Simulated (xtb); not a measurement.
# AuNH3Cl (SMILES [NH3+][Au-][Cl]) at GFN2-xTB

Wanted: an optimisation with harmonic vibrations of AuNH3Cl. 

The calculation is run with xtb 6.7.1.

9 further runs of the same task are left out: 9 set aside as unsound or not needed.

### 1 The structure to begin with

AuNH3Cl: 6 atoms, total charge 0, spin state singlet. As SMILES, `[NH3+][Au-][Cl]`. The coordinates come from a PBE0-D4/def2-TZVP relaxation. The run starts from this shape.

Bond lengths: N1–Au2 2.085 Å, Au2–Cl3 2.232 Å, N1–H4 1.015 Å, N1–H5 1.015 Å, N1–H6 1.015 Å. Angles: N1–Au2–Cl3 180.0°, Au2–N1–H4 110.9°, Au2–N1–H5 110.9°, Au2–N1–H6 111.0°, H4–N1–H5 108.0°, H4–N1–H6 108.0°, H5–N1–H6 108.0°.

### 2 An optimisation with harmonic vibrations at GFN2-xTB

Contents of start.xyz:

```xyz
6

N     -0.571100     0.551400    -0.374000
Au     0.789700    -0.772000     0.488600
Cl     2.246700    -2.188700     1.411600
H     -0.993800     0.147700    -1.203300
H     -0.114200     1.415900    -0.645100
H     -1.315300     0.781500     0.276100
```

Run with:

```bash
$ xtb start.xyz --gfn2 --ohess vtight | tee xtb.out
```

The program printed:

```text
* xtb version 6.7.1
[...]
          :  # basis functions                  27          :
[...]
          :  # electrons                        26          :
[...]
          :  Hamiltonian                  GFN2-xTB          :
[...]
          :  net charge                          0          :
          :  unpaired electrons                  0          :
[...]
   *** convergence criteria satisfied after 11 iterations ***
[...]
   *** GEOMETRY OPTIMIZATION CONVERGED AFTER 6 ITERATIONS ***
[...]
   *** convergence criteria satisfied after 3 iterations ***
[...]
         ::                     SUMMARY                     ::
         :::::::::::::::::::::::::::::::::::::::::::::::::::::
         :: total energy             -12.892640818002 Eh    ::
         :: gradient norm              0.000017031794 Eh/a0 ::
         :: HOMO-LUMO gap              6.012021642243 eV    ::
         ::.................................................::
         :: SCC energy               -12.950834062353 Eh    ::
         :: -> isotropic ES            0.047087532336 Eh    ::
         :: -> anisotropic ES          0.001120537343 Eh    ::
         :: -> anisotropic XC          0.003230701010 Eh    ::
         :: -> dispersion             -0.002572728969 Eh    ::
         :: repulsion energy           0.058193244351 Eh    ::
         :: add. restraining           0.000000000000 Eh    ::
         :: total charge               0.000000000000 e     ::
         :::::::::::::::::::::::::::::::::::::::::::::::::::::
[...]
        13        2.0000           -0.3631556              -9.8820 (HOMO)
        14                         -0.1422179              -3.8699 (LUMO)
[...]
     #   Z          covCN         q      C6AA      α(0)
     1   7 N        3.396    -0.326    28.359     7.909
     2  79 Au       1.698     0.216   277.071    31.886
     3  17 Cl       0.881    -0.491   115.392    16.434
     4   1 H        0.860     0.200     1.106     1.647
     5   1 H        0.860     0.200     1.106     1.647
     6   1 H        0.860     0.200     1.106     1.647
[...]
     #   Z sym  total        # sym  WBO       # sym  WBO       # sym  WBO
 ---------------------------------------------------------------------------
     1   7 N    3.368 --     5 H    0.959     6 H    0.959     4 H    0.959
                             2 Au   0.429
     2  79 Au   1.203 --     3 Cl   0.775     1 N    0.429
     3  17 Cl   0.839 --     2 Au   0.775
     4   1 H    0.960 --     1 N    0.959
     5   1 H    0.960 --     1 N    0.959
     6   1 H    0.960 --     1 N    0.959
 ---------------------------------------------------------------------------
[...]
molecular dipole:
                 x           y           z       tot (Debye)
 q only:       -2.341       2.277      -1.484
   full:       -2.672       2.598      -1.693      10.404
molecular quadrupole (traceless):
[...]
 projected vibrational frequencies (cm⁻¹)
eigval :       -0.00    -0.00    -0.00     0.00     0.00     0.00
eigval :       96.44    96.45   276.50   357.38   513.85   513.89
eigval :     1203.49  1517.02  1517.04  3436.87  3453.47  3453.48
 reduced masses (amu)
   1: 32.11   2: 78.37   3:118.48   4:117.68   5: 92.68   6:104.55   7: 51.84   8: 51.84
   9: 33.36  10: 49.46  11:  3.02  12:  3.02  13:  3.03  14:  1.78  15:  1.78  16:  1.23
Molecule has the following symmetry elements: (C3) 3*(sigma)
It seems to be the C3v point group
[...]
         ::                  THERMODYNAMIC                  ::
         :::::::::::::::::::::::::::::::::::::::::::::::::::::
         :: total free energy         -12.884227225731 Eh   ::
         ::.................................................::
         :: total energy              -12.892640818002 Eh   ::
         :: zero point energy           0.037443682439 Eh   ::
         :: G(RRHO) w/o ZPVE           -0.029030090168 Eh   ::
         :: G(RRHO) contrib.            0.008413592271 Eh   ::
         :::::::::::::::::::::::::::::::::::::::::::::::::::::
[...]
          | TOTAL ENERGY              -12.892640818002 Eh   |
          | TOTAL ENTHALPY            -12.848679980833 Eh   |
          | TOTAL FREE ENERGY         -12.884227225731 Eh   |
          | GRADIENT NORM               0.000017153041 Eh/α |
[...]
```

Standard error:

```text
normal termination of xtb
```

Wall time 0.15 s (1 thread of Intel Xeon Platinum 8488C (Sapphire Rapids), shared host).

### 3 Results

At GFN2-xTB:

```
                      quantity         value
       total energy at the end  -12.89264 Eh
                 dipole moment       10.40 D
                   HOMO energy      -9.88 eV
                   LUMO energy      -3.87 eV
                 HOMO–LUMO gap       6.01 eV
             dispersion energy  -6.75 kJ/mol
mean polarisability (D4 model)    61.2 bohr³
    lowest harmonic wavenumber       96 cm⁻¹
   highest harmonic wavenumber     3453 cm⁻¹
             zero-point energy   98.3 kJ/mol
```

What this shows: At the final geometry: Bond lengths: N1–Au2 2.160 Å, Au2–Cl3 2.230 Å, N1–H4 1.013 Å, N1–H5 1.013 Å, N1–H6 1.013 Å. Angles: N1–Au2–Cl3 180.0°, Au2–N1–H4 110.2°, Au2–N1–H5 110.2°, Au2–N1–H6 110.2°, H4–N1–H5 108.7°, H4–N1–H6 108.7°, H5–N1–H6 108.7°. All 12 modes are real, so the shape is a minimum at this level. Mulliken charges run from -0.49 on Cl3 to +0.22 on Au2.
